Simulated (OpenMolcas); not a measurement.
# CH6ClSi2 (SMILES C[Si]([SiH3])Cl), step by step

We compute a single-point energy (ROHF/ANO-R0), then a single-point energy (CASSCF(3,3)/ANO-R1), then the energy along one coordinate (CASPT2(3,3)/ANO-R1), then an energy scan (SC-NEVPT2(3,3)/ANO-R1), then the energy along one coordinate (MC-PDFT[tPBE](3,3)/ANO-R1) of CH6ClSi2. 

The results are computed with OpenMolcas 26.06.

## Step 1: The molecule

CH6ClSi2: 10 atoms, total charge 0, spin state doublet. As SMILES, `C[Si]([SiH3])Cl`. Geometry: relaxed at PBE0-D4/def2-TZVP.

Bond lengths: C1–Si2 1.872 Å, Si2–Si3 2.338 Å, Si2–Cl4 2.073 Å, C1–H5 1.093 Å, C1–H6 1.094 Å, C1–H7 1.092 Å, Si3–H8 1.485 Å, Si3–H9 1.490 Å, Si3–H10 1.489 Å. Some angles: C1–Si2–Si3 115.2°, C1–Si2–Cl4 108.2°, Si3–Si2–Cl4 108.6°, Si2–C1–H5 110.0°, Si2–C1–H6 110.4°, Si2–C1–H7 110.6°, Si2–Si3–H8 109.0°, Si2–Si3–H9 112.4°, Si2–Si3–H10 108.4°, H5–C1–H6 108.7°.

## Step 2: A single-point energy at ROHF/ANO-R0 (sfX2C) (run 1)

Input file mol.xyz:

```xyz
10

C     -0.817600     1.375900    -0.759000
Si    -0.393400    -0.447400    -0.745400
Si     1.253500    -1.073900     0.791400
Cl    -2.123100    -1.512600    -0.330000
H      0.078700     1.966200    -0.965000
H     -1.223500     1.680800     0.209700
H     -1.561600     1.592100    -1.528300
H      1.490500    -2.535600     0.676400
H      0.871400    -0.750900     2.195100
H      2.508200    -0.345800     0.457800
```

Input file step1.input:

```
&GATEWAY
  Coord = mol.xyz
  Basis = ANO-R0
  Group = NoSym

&SEWARD

&SCF
  UHF
  Spin = 2
  PrOrbitals = 0

&RASSCF
  FileOrb = $Project.UnaOrb
  Spin = 2
  Nactel = 1 0 0
  Inactive = 28
  Ras2 = 1
  OutOrbitals = Canonical
  OrbListing = Nothing
```

Command:

```console
export MOLCAS_MEM=1860
pymolcas step1.input > step1.log
```

What it wrote, cut to the lines that bear on the results:

```text
--- Start Module: gateway ---
[...]
--- Stop Module: gateway /rc=_RC_ALL_IS_WELL_ ---
[...]
      Basis functions           38
[...]
--- Start Module: scf ---
[...]
       Convergence after  12 Iterations
[...]
::    Total SCF energy                              -1080.7506681121
[...]
      Total spin, S                                     0.5016657401
[...]
--- Stop Module: scf /rc=_RC_ALL_IS_WELL_ ---
--- Start Module: rasscf ---
[...]
      Number of active orbitals                  1
[...]
      Spin quantum number                      0.5
[...]
      Active orbitals                            1
[...]
      Number of CSFs                             1
[...]
      Number of root(s) required                 1
[...]
      Convergence after  7 iterations
[...]
      printout of CI-coefficients larger than  0.05 for root  1
      energy=   -1080.750103
      conf/sym  1     Coeff  Weight
             1  u   1.00000 1.00000
      Natural orbitals and occupation numbers for root  1
      sym 1:   1.000000
      ************************************************************************************************************************
      *                                                    Final results                                                     *
[...]
::    RASSCF root number  1 Total energy:  -1080.75010340
[...]
      Total electronic charge=   57.000000
      Total            charge=   -0.000000
[...]
      Dipole Moment (debye):
      Origin of the operator (angstrom)=   -0.5305   -0.7096   -0.1680
                   X= -4.7757E-01               Y=  1.1769E+00               Z= -1.5712E+00           Total=  2.0203E+00
      Quadrupole Moment (debye*angstrom):
[...]
--- Stop Module: rasscf /rc=_RC_ALL_IS_WELL_ ---
[...]
```

Run time: 2.8 s. Hardware: 1 thread of Intel Xeon 6975P-C (Granite Rapids), shared host; peak memory 0.41 GiB.

## Step 3: A single-point energy at CASSCF(3,3)/ANO-R1 (sfX2C, RICD fitting) (run 2)

mol.xyz is that of step 2.

Input file step2.inp:

```
&gateway
coord=mol.xyz
basis=ANO-R0
group=NoSym
&seward
&rasscf
fileorb=$CurrDir/step1.RasOrb
alter=2
1 21 28
1 30 37
spin=2
nactel=3 0 0
inactive=27
ras2=3
orblisting=Nothing
>>> COPY $Project.RunFile RUNFIL1
>>> COPY $Project.RasOrb INPORB
&gateway
coord=mol.xyz
basis=ANO-R1
group=NoSym
ricd
&seward
>>> COPY $Project.RunFile RUNFIL2
&expbas
&rasscf
fileorb=$Project.ExpOrb
spin=2
nactel=3 0 0
inactive=27
ras2=3
orblisting=Nothing
```

Command:

```console
export MOLCAS_MEM=1860
pymolcas step2.inp > step2.log
```

What it wrote, cut to the lines that bear on the results:

```text
--- Start Module: gateway ---
[...]
      Basis functions           38
[...]
      Number of active orbitals                  3
[...]
      Spin quantum number                      0.5
[...]
      Active orbitals                            3
[...]
      Number of CSFs                             8
[...]
      Number of root(s) required                 1
[...]
      Convergence after 19 iterations
[...]
      printout of CI-coefficients larger than  0.05 for root  1
      energy=   -1080.760994
      conf/sym  111     Coeff  Weight
             1  2u0   0.99561 0.99123
             8  0u2   0.09361 0.00876
      Natural orbitals and occupation numbers for root  1
      sym 1:   1.982467   0.999999   0.017534
      ************************************************************************************************************************
      *                                                    Final results                                                     *
[...]
::    RASSCF root number  1 Total energy:  -1080.76099350
[...]
      Basis functions           98
[...]
      Convergence after 17 iterations
[...]
::    RASSCF root number  1 Total energy:  -1081.44406494
[...]
      Total electronic charge=   57.000000
      Total            charge=   -0.000000
[...]
```

Run time: 9.3 s. Hardware: 1 thread of Intel Xeon 6975P-C (Granite Rapids), shared host; peak memory 0.41 GiB.

(Continued in part 2 of 4.)
